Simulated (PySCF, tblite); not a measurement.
# C₇H₁₁Ga: geometry, infrared bands and NMR shifts

Wanted: the infrared bands and NMR shifts of C₇H₁₁Ga (`C=C(C)C#[C][Ga]([CH3])[CH3]`), by calculation.

The runs use tblite 0.8.0 and PySCF 2.14.0, with density-fitted response routines of our own; the level of theory stands in each step. All values are computed, except where a source is named. Atoms count from 0, in the outputs and in this text.

### 1 Starting geometry

19 atoms, charge 0, multiplicity 1; geometry from: force field or distance geometry start.

Bonds of the start (Å): C0–C1 1.32, C1–C2 1.47, C1–C3 1.44, C3–C4 1.21, C4–Ga5 2.17, Ga5–C6 2.09, Ga5–C7 1.90, C0–H8 1.08, C0–H9 1.11, C2–H10 1.09, C2–H11 1.13, C2–H12 1.14, C6–H13 1.10, C6–H14 1.12, C6–H15 1.09, C7–H16 1.10, C7–H17 1.10, C7–H18 1.10.

### 2 Relaxing the molecule with GFN2-xTB

What the job is given:

```
{"job": {"kind": "relax", "xc": "GFN2-xTB", "basis": "xTB"}, "charge": 0, "multiplicity": 1}
C     -3.221800    -0.872900    -0.602300
C     -2.483200    -0.071400     0.135800
C     -3.109500     0.689000     1.226300
C     -1.069300    -0.004200    -0.152100
C      0.110800     0.032400    -0.395800
Ga     2.223400     0.142200    -0.886900
C      3.341800    -1.622500    -0.738200
C      2.694200     1.621200     0.206700
H     -2.826900    -1.470100    -1.411300
H     -4.307000    -0.903000    -0.356900
H     -2.609800     1.606400     1.525000
H     -3.238900     0.066400     2.155400
H     -4.177200     0.883000     0.885400
H      4.382800    -1.446400    -0.412700
H      2.722700    -2.167300     0.016100
H      3.270300    -2.030700    -1.746700
H      3.795700     1.630400     0.245300
H      2.222500     1.449600     1.187300
H      2.269600     2.477300    -0.340400
```

The run is started by

```sh
OMP_NUM_THREADS=1 python probes_run.py task.json out
```

This one command runs all jobs of the session in turn.

Output:

```text
step      E/eV     max force
  0    -588.11441    3.000
  1    -588.36164    4.100
  2    -588.58195    1.780
  3    -588.74883    1.162
  4    -588.90840    1.009
  5    -588.96840    0.849
  6    -589.04210    0.820
  7    -589.08619    0.882
  8    -589.13373    0.560
  9    -589.15896    0.429
 10    -589.18858    0.448
 11    -589.20724    0.353
 12    -589.22138    0.303
 13    -589.23457    0.320
 14    -589.24843    0.323
 15    -589.26054    0.294
 16    -589.27035    0.288
 17    -589.28013    0.328
 18    -589.29363    0.324
 19    -589.31024    0.370
 20    -589.32393    0.300
 21    -589.33465    0.276
 22    -589.34406    0.261
 23    -589.35077    0.197
 24    -589.35564    0.139
 25    -589.35913    0.104
 26    -589.36172    0.106
 27    -589.36379    0.113
 28    -589.36578    0.113
 29    -589.36830    0.137
 30    -589.37193    0.178
 31    -589.37644    0.211
 32    -589.38034    0.158
 33    -589.38316    0.131
 34    -589.38521    0.115
 35    -589.38724    0.084
 36    -589.38860    0.084
 37    -589.38958    0.056
 38    -589.39012    0.055
 39    -589.39065    0.051
 40    -589.39140    0.067
 41    -589.39245    0.083
 42    -589.39352    0.077
 43    -589.39430    0.078
 44    -589.39480    0.068
 45    -589.39525    0.055
 46    -589.39575    0.055
 47    -589.39624    0.062
 48    -589.39664    0.047
 49    -589.39698    0.045
 50    -589.39739    0.063
 51    -589.39799    0.067
 52    -589.39878    0.097
 53    -589.39952    0.085
 54    -589.40003    0.064
 55    -589.40040    0.065
 56    -589.40076    0.056
 57    -589.40115    0.050
 58    -589.40153    0.053
 59    -589.40190    0.050
 60    -589.40229    0.048
 61    -589.40273    0.053
 62    -589.40326    0.071
 63    -589.40384    0.073
 64    -589.40443    0.081
 65    -589.40506    0.103
 66    -589.40568    0.079
 67    -589.40629    0.088
 68    -589.40682    0.055
 69    -589.40729    0.052
 70    -589.40765    0.052
 71    -589.40822    0.091
 72    -589.40881    0.054
 73    -589.40936    0.072
 74    -589.40973    0.061
 75    -589.41012    0.074
 76    -589.41045    0.050
 77    -589.41068    0.043
 78    -589.41082    0.026
 79    -589.41089    0.025
 80    -589.41098    0.026
 81    -589.41108    0.023
 82    -589.41116    0.018
 83    -589.41121    0.017
 84    -589.41125    0.013
 85    -589.41129    0.017
 86    -589.41134    0.017
 87    -589.41138    0.017
 88    -589.41143    0.014
 89    -589.41146    0.014
 90    -589.41150    0.014
 91    -589.41153    0.014
 92    -589.41156    0.016
 93    -589.41160    0.018
 94    -589.41166    0.019
 95    -589.41177    0.026
 96    -589.41196    0.037
 97    -589.41222    0.045
 98    -589.41252    0.040
 99    -589.41283    0.036
100    -589.41307    0.040
101    -589.41323    0.091
102    -589.41357    0.043
103    -589.41376    0.017
104    -589.41384    0.015
105    -589.41387    0.014
106    -589.41390    0.015
107    -589.41395    0.016
108    -589.41401    0.015
109    -589.41404    0.011
110    -589.41407    0.011
111    -589.41409    0.011
112    -589.41412    0.009
```

Relaxation path: (not every step is listed)

```
step  energy from step 0 (eV)  largest force (eV/Å)
   0                   0.0000                3.0000
   1                  -0.2472                4.0997
   2                  -0.4675                1.7799
   3                  -0.6344                1.1622
   4                  -0.7940                1.0092
   5                  -0.8540                0.8486
   6                  -0.9277                0.8201
   7                  -0.9718                0.8816
   8                  -1.0193                0.5599
  17                  -1.1657                0.3275
  26                  -1.2473                0.1060
  35                  -1.2728                0.0837
  44                  -1.2804                0.0680
  53                  -1.2851                0.0851
  62                  -1.2889                0.0707
  71                  -1.2938                0.0911
  80                  -1.2966                0.0260
  89                  -1.2971                0.0137
  98                  -1.2981                0.0403
 107                  -1.2995                0.0162
 108                  -1.2996                0.0148
 109                  -1.2996                0.0107
 110                  -1.2997                0.0106
 111                  -1.2997                0.0108
 112                  -1.2997                0.0091
```

Distances of close pairs at the start and the end, largest changes first:

| bond | before (Å) | after (Å) | change (Å) |
| --- | --- | --- | --- |
| C4–Ga5 | 2.172 | 1.973 | -0.199 |
| Ga5–C7 | 1.899 | 2.035 | +0.137 |
| Ga5–C6 | 2.095 | 2.034 | -0.060 |
| C2–H12 | 1.137 | 1.088 | -0.050 |
| C2–H11 | 1.126 | 1.090 | -0.036 |
| C0–H9 | 1.113 | 1.077 | -0.036 |
| C1–C2 | 1.470 | 1.501 | +0.031 |
| C1–C3 | 1.444 | 1.419 | -0.025 |

The next job starts from the end point, and lists it.

### 3 Infrared spectrum with GFN2-xTB

What the job is given:

```
{"job": {"kind": "ir", "xc": "GFN2-xTB", "basis": "xTB"}, "charge": 0, "multiplicity": 1}
C     -3.278165    -0.913915    -0.764385
C     -2.538986    -0.195172     0.077829
C     -3.117942     0.632792     1.187989
C     -1.123905    -0.162769    -0.027351
C      0.090446    -0.117135    -0.093433
Ga     2.057714     0.003155    -0.184992
C      3.083917    -1.661468    -0.746310
C      2.868202     1.805583     0.302432
H     -2.832979    -1.496356    -1.552993
H     -4.352602    -0.936152    -0.689073
H     -2.851798     1.680684     1.049362
H     -2.709850     0.311538     2.146167
H     -4.201339     0.540374     1.212081
H      4.161202    -1.506927    -0.635835
H      2.794845    -2.525867    -0.142254
H      2.881562    -1.912436    -1.791226
H      3.954678     1.795049     0.178470
H      2.645834     2.067570     1.340544
H      2.459364     2.600702    -0.327081
```

Output:

```text
mode    cm-1     km/mol
  1     -17.4      0.01
  2       7.4      0.12
  3      36.5      0.06
  4      39.0      0.53
  5      59.7      1.89
  6     110.4      2.90
  7     118.4      2.69
  8     126.5      0.06
  9     147.3      9.59
 10     208.3     18.63
 11     248.7      8.87
 12     255.0     20.31
 13     425.9      6.95
 14     479.1     43.28
 15     506.9      0.00
 16     511.3      0.86
 17     525.1     75.79
 18     569.7      0.10
 19     606.2     49.65
 20     618.0    137.96
 21     662.1    204.95
 22     705.6      0.93
 23     858.4     21.01
 24     880.0     26.78
 25     964.4      1.21
 26    1017.9      6.26
 27    1039.6      4.16
 28    1258.2      3.59
 29    1265.4     25.61
 30    1270.1     14.96
 31    1391.7      2.18
 32    1409.1      5.64
 33    1437.8      0.10
 34    1439.7      0.22
 35    1448.0      2.64
 36    1451.6      0.08
 37    1471.3      4.51
 38    1481.6      4.85
 39    1673.5     14.46
 40    2203.6     63.29
 41    2934.5     15.49
 42    2937.5      6.44
 43    2940.6     52.90
 44    2941.0      4.75
 45    2945.0     50.44
 46    2947.6     30.37
 47    3003.9     24.99
 48    3017.5     17.70
 49    3038.2     38.04
 50    3101.4     24.90
 51    3130.9     44.74
```

The strongest bands and the atoms that carry them (share of the mass-weighted mode):

```
cm⁻¹  km/mol                                   atoms
 525    75.8              C6 31 %, C7 29 %, Ga5 26 %
 606    49.6  H16 25 %, H13 23 %, H14 11 %, H18 11 %
 618   138.0  H15 23 %, H17 20 %, H14 16 %, H18 16 %
 662   204.9   H13 25 %, H16 23 %, C6 10 %, H14 10 %
2204    63.3                        C3 56 %, C4 43 %
2941    52.9            H17 37 %, H18 33 %, H15 11 %
2945    50.4  H14 24 %, H18 21 %, H16 21 %, H13 11 %
3131    44.7                        H8 63 %, H9 27 %
```

### 4 Nuclear shieldings: PBE0/pcSseg-1

The job, as its differences from that of step 3:

```diff
@@ -1,2 +1,2 @@
-{"job": {"kind": "ir", "xc": "GFN2-xTB", "basis": "xTB"}, "charge": 0, "multiplicity": 1}
+{"job": {"kind": "nmr", "xc": "PBE0", "basis": "pcSseg-1"}, "charge": 0, "multiplicity": 1}
 C     -3.278165    -0.913915    -0.764385
```

Method: GIAO PBE0/pcSseg-1 NMR shielding, non-relativistic, gas phase.

Output:

```text
coarse grid: 70872 points
cycle   1  E = -2197.1725085236  dE =  5.655e-02  |g| = 1.114e+00  |ddm| = 4.279e+00
cycle   2  E = -2197.0981314723  dE =  7.438e-02  |g| = 1.316e+00  |ddm| = 1.865e+00
cycle   3  E = -2197.3239871212  dE = -2.259e-01  |g| = 8.916e-02  |ddm| = 1.135e+00
cycle   4  E = -2197.3244932566  dE = -5.061e-04  |g| = 4.526e-02  |ddm| = 9.471e-02
cycle   5  E = -2197.3248858514  dE = -3.926e-04  |g| = 1.818e-02  |ddm| = 4.335e-02
cycle   6  E = -2197.3249653873  dE = -7.954e-05  |g| = 4.037e-03  |ddm| = 1.604e-02
cycle   7  E = -2197.3249696740  dE = -4.287e-06  |g| = 8.482e-04  |ddm| = 4.562e-03
final grid: 150840 points
cycle   8  E = -2197.3249856309  dE =  1.610e-07  |g| = 1.182e-03  |ddm| = 2.625e-03
cycle   9  E = -2197.3249849244  dE =  7.065e-07  |g| = 2.023e-03  |ddm| = 3.032e-03
cycle  10  E = -2197.3249859683  dE = -1.044e-06  |g| = 4.370e-04  |ddm| = 1.888e-03
cycle  11  E = -2197.3249860171  dE = -4.878e-08  |g| = 2.860e-05  |ddm| = 3.370e-04
cycle  12  E = -2197.3249860173  dE = -1.974e-10  |g| = 6.849e-06  |ddm| = 2.904e-05
converged SCF energy = -2197.3249860173

GIAO shielding tensors (ppm)
atom      isotropic    diamagn.    paramagn.     s11        s22        s33       span
  0 C       55.786     251.201    -195.415    -60.141     77.811    149.687    209.827
  1 C       51.722     265.266    -213.544    -62.912     60.032    158.046    220.958
  2 C      159.569     245.336     -85.767    143.525    148.206    186.976     43.450
  3 C       68.052     262.424    -194.372    -34.505    -22.789    261.449    295.954
  4 C       73.290     269.435    -196.145     -0.062      3.072    216.859    216.921
  5 Ga    1181.192    2640.727   -1459.536    886.114   1304.880   1352.581    466.467
  6 C      183.592     252.901     -69.309    167.586    187.710    195.481     27.895
  7 C      183.230     252.961     -69.730    166.983    187.445    195.262     28.279
  8 H       25.981      33.106      -7.125     22.464     24.709     30.770      8.306
  9 H       26.062      29.410      -3.348     22.846     25.264     30.077      7.231
 10 H       29.586      29.358       0.227     25.892     28.570     34.296      8.404
 11 H       29.633      29.337       0.297     26.004     28.679     34.217      8.213
 12 H       29.896      28.123       1.773     25.949     28.364     35.374      9.424
 13 H       31.053      28.079       2.975     26.098     28.866     38.196     12.097
 14 H       31.133      31.535      -0.403     26.466     28.627     38.305     11.839
 15 H       31.226      30.872       0.354     26.759     28.324     38.594     11.836
 16 H       31.071      28.125       2.946     26.099     28.843     38.270     12.172
 17 H       31.211      31.475      -0.264     26.707     28.544     38.382     11.676
 18 H       31.178      31.599      -0.421     26.642     28.603     38.290     11.648
```

Wall time 50 s (1 thread of Arm Neoverse V2, shared host); peak memory 1.1 GiB.

Shifts follow as δ = σ(reference) − σ, with reference shieldings (ppm) from runs at the same level and on the same kind of geometry: ¹H TMS 31.72, ¹³C TMS 186.9. The references are single molecules in the gas phase. Atoms listed in one row are averaged.

| atoms | environment | σ (ppm) | δ (ppm) |
| --- | --- | --- | --- |
| C1 | fully substituted alkene carbon | 51.7 | 135.2 |
| C0 | terminal =CH2 carbon | 55.8 | 131.1 |
| C3 | alkyne carbon | 68.1 | 118.9 |
| C4 | alkyne carbon | 73.3 | 113.6 |
| C2 | allylic methyl carbon | 159.6 | 27.4 |
| C6, C7 | methyl carbon bonded to Ga | 183.4 | 3.5 |
| H8 | hydrogen on a terminal =CH2 carbon | 25.98 | 5.74 |
| H9 | hydrogen on a terminal =CH2 carbon | 26.06 | 5.65 |
| H10, H11, H12 | hydrogen on an allylic methyl carbon | 29.70 | 2.01 |
| H13, H14, H15, H16, H17, H18 | hydrogen on a methyl carbon bonded to Ga | 31.15 | 0.57 |
| Ga5 | Ga bonded to 3 C | 1181 | – |

Charges from the same density, by scheme (e):

```
 atoms  Mulliken    IAO  Hirshfeld  ESP fit
    C0     -0.03  -0.31      -0.09    -0.64
    C1     -0.56   0.01       0.02     0.41
    C2     -0.14  -0.42      -0.11    -0.56
    C3      0.23  -0.03      -0.05    -0.02
    C4     -0.48  -0.34      -0.23    -0.57
   Ga5      0.92   0.83       0.52     1.04
C6, C7     -0.68  -0.72      -0.24    -0.87
```

Mayer bond orders: C0–C1 1.94, C1–C2 1.06, C1–C3 1.03, C3–C4 2.42, C4–Ga5 0.79, Ga5–C6 0.91, Ga5–C7 0.91.

The fields below are evaluated on a grid from the run's orbitals.

Frontier orbitals at PBE0/pcSseg-1, with the share of their density that lies nearest to each atom:

| orbital | energy (eV) | lies on |
| --- | --- | --- |
| HOMO | -6.73 | C0, C4 about 27 % each; C1, C3 about 15 % each |
| LUMO | -1.43 | Ga5 40 %; C3, C4 about 12 % each; C0 9 % |

ELF in a plane through or near 9 of the atoms.

Ten even steps from ' ' (0.00) to '@' (1.00):
```
                                                        
                                                        
                                                        
              ......                                    
        ..------++==::              ==%%##..            
        ##@@%%++****--            ::@@@@@@==            
      --@@@@@@==@@++--            ..@@@@@@==..          
      ..%%@@@@##**%%++..  --====..  --%%%%==**##--      
        ::++==**%%==::::==******++....++==++%%%%==      
              --..++++::%%++####++##++##++..::::        
              --..**++::@@..++==::@@::--++..            
        ====--****::..--########**==++%%==##@@@@**      
      ::####++++##**--..--++****==  ------@@@@@@@@      
      ..++++++%%@@++..    ::--::    ##%%**##@@@@**      
          ..**@@@@%%..            --@@@@**..::::        
          ..**@@@@##..            ..####--              
            ..****..                                    
                                                        
                                                        
                                                        
```
The map spans 13.8 Å across and 10.3 Å up, centred on the molecule. Atoms in the plane (x, y in Å): C0 (3.2, -1.3), C1 (2.5, -0.2), C3 (1.1, -0.2), C4 (-0.1, -0.2), C7 (-2.8, 1.8), H9 (4.3, -1.3), H10 (2.9, 1.9), H15 (-3.0, -2.4), H16 (-3.9, 1.8).

log10 of the density (e/Å³) in the same plane.

Ten even steps from '0' (-4.0) to '9' (1.7):
```
0000000000000000000000000000
0000000111000000000000000000
0000012222210000000000000000
0000123444321000001221000000
0002344555432000123443210000
0002456666532111234554321000
0013467797543333345665432100
0002456776544444445665543100
0002345666655555555666543100
0001234568866777666665543100
0001234568866777877765443100
0012345666656666666776653200
0013456666545555556787754200
0013456775433344445666643100
0012345775422222245554432100
0001245664321111234443321000
0000123443210000012222100000
0000011221100000000100000000
0000000100000000000000000000
0000000000000000000000000000
```
The map spans 13.8 Å across and 10.3 Å up, centred on the molecule. Atoms in the plane (x, y in Å): C0 (3.2, -1.3), C1 (2.5, -0.2), C3 (1.1, -0.2), C4 (-0.1, -0.2), C7 (-2.8, 1.8), H9 (4.3, -1.3), H10 (2.9, 1.9), H15 (-3.0, -2.4), H16 (-3.9, 1.8).

On the surface of density 0.002 e/bohr³ the electrostatic potential runs from -1.00 V near C4 to 2.04 V near Ga5.

### 5 Summary of results

| quantity | value |
| --- | --- |
| strongest single infrared mode (GFN2-xTB) | 662 cm⁻¹, 205 km/mol |
| zero-point energy (GFN2-xTB) | 91.3 kcal/mol |
| ¹³C shifts against TMS (PBE0/pcSseg-1, means over atoms taken as alike) | 135.2, 131.1, 118.9, 113.6, 27.4, 3.5 ppm |
| ¹H shifts against TMS (PBE0/pcSseg-1, means over atoms taken as alike) | 5.74, 5.65, 2.01, 0.57 ppm |
| shieldings of Ga (PBE0/pcSseg-1) | Ga5 1181.2 ppm |
| surface potential, least and greatest | -1.00 V and 2.04 V |

**Reading.** The optimisation took 112 steps and gained 1.300 eV; among the close pairs (by a distance rule), C4–Ga5 changed most, from 2.172 to 1.973 Å. The lowest mode is slightly imaginary (17i cm⁻¹), a soft motion within the noise of the Hessian, so the minimum is not strictly shown. The strongest single mode, at 662 cm⁻¹, is spread over many atoms; the largest shares are those of H13, H16. GFN2-xTB is a fitted tight-binding method: band positions and strengths are rough. Its intensities can rank the bands wrongly. C1 (fully substituted alkene carbon) lies farthest downfield among carbon, at 135.2 ppm; as expected for a trigonal carbon in a double bond. At PBE0/pcSseg-1: The largest span, 466 ppm, is at Ga5, where the paramagnetic term is -1460 ppm. At PBE0/pcSseg-1, counted by nearest atom on the grid, the HOMO lies on C0, C4 about 27 % each; C1, C3 about 15 % each, the LUMO on Ga5 40 %; C3, C4 about 12 % each. Spin-orbit coupling is left out, which matters for shieldings and couplings at and beside the heavy atoms.
